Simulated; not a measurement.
**Si₂F₆: a few dozen steps of dynamics**

Program: an electronic-structure code, Gaussian basis. Level of theory: BLYP/def2-SVP. These are calculated values, not measurements.

## Step 1: The relaxed structure

The structure was relaxed beforehand with PBE0-D4/def2-TZVP.

SMILES `F[Si](F)(F)[Si](F)(F)F`, 8 atoms, charge 0, spin multiplicity 1.

Atoms are counted from 1 here; the program's logs count them from 0.

Bond lengths: F1–Si2 1.574 Å, Si2–F3 1.574 Å, Si2–F4 1.574 Å, Si2–Si5 2.331 Å, Si5–F6 1.574 Å, Si5–F7 1.574 Å, Si5–F8 1.574 Å. Angles: F1–Si2–F3 108.3°, F1–Si2–F4 108.3°, F1–Si2–Si5 110.6°, F3–Si2–F4 108.3°, F3–Si2–Si5 110.6°, F4–Si2–Si5 110.6°, Si2–Si5–F6 110.6°, Si2–Si5–F7 110.6°, Si2–Si5–F8 110.6°, F6–Si5–F7 108.3°, F6–Si5–F8 108.3°, F7–Si5–F8 108.3°.

## Step 2: Dynamics

File in.yaml:

```yaml
crystal:
  periodic: [false, false, false]
  atoms:
    - {symbol: F, position_ang: [0.372285, -1.843298, 1.267982]}
    - {symbol: Si, position_ang: [0.800462, -0.855339, 0.119803]}
    - {symbol: F, position_ang: [0.946687, -1.679905, -1.213021]}
    - {symbol: F, position_ang: [2.207837, -0.252534, 0.485359]}
    - {symbol: Si, position_ang: [-0.777441, 0.840998, -0.133868]}
    - {symbol: F, position_ang: [-0.932196, 1.657943, 1.202685]}
    - {symbol: F, position_ang: [-0.343118, 1.835727, -1.273865]}
    - {symbol: F, position_ang: [-2.182216, 0.239309, -0.511074]}
basis:
  gaussian: {orbitals: def2-SVP}
magnetization: {spin_polarized: true, initial_magnetization: 0}
hamiltonian: {xc: {name: BLYP}}
md: {timestep: 2 fs, n_steps: 30, ensemble: nvt_langevin, temperature: 300, initial_velocities: maxwell_boltzmann, friction: 0.01, seed: 461}
```

Run with:

```bash
$ dft run in.yaml --threads 2 --pin off --events-out ev --progress --plain --max-ram 22528MiB --backend cpu
```

What time and memory should one allow on 2 threads of AMD EPYC 7R13, shared host?

About 79 s, with a peak of 0.25 GiB.
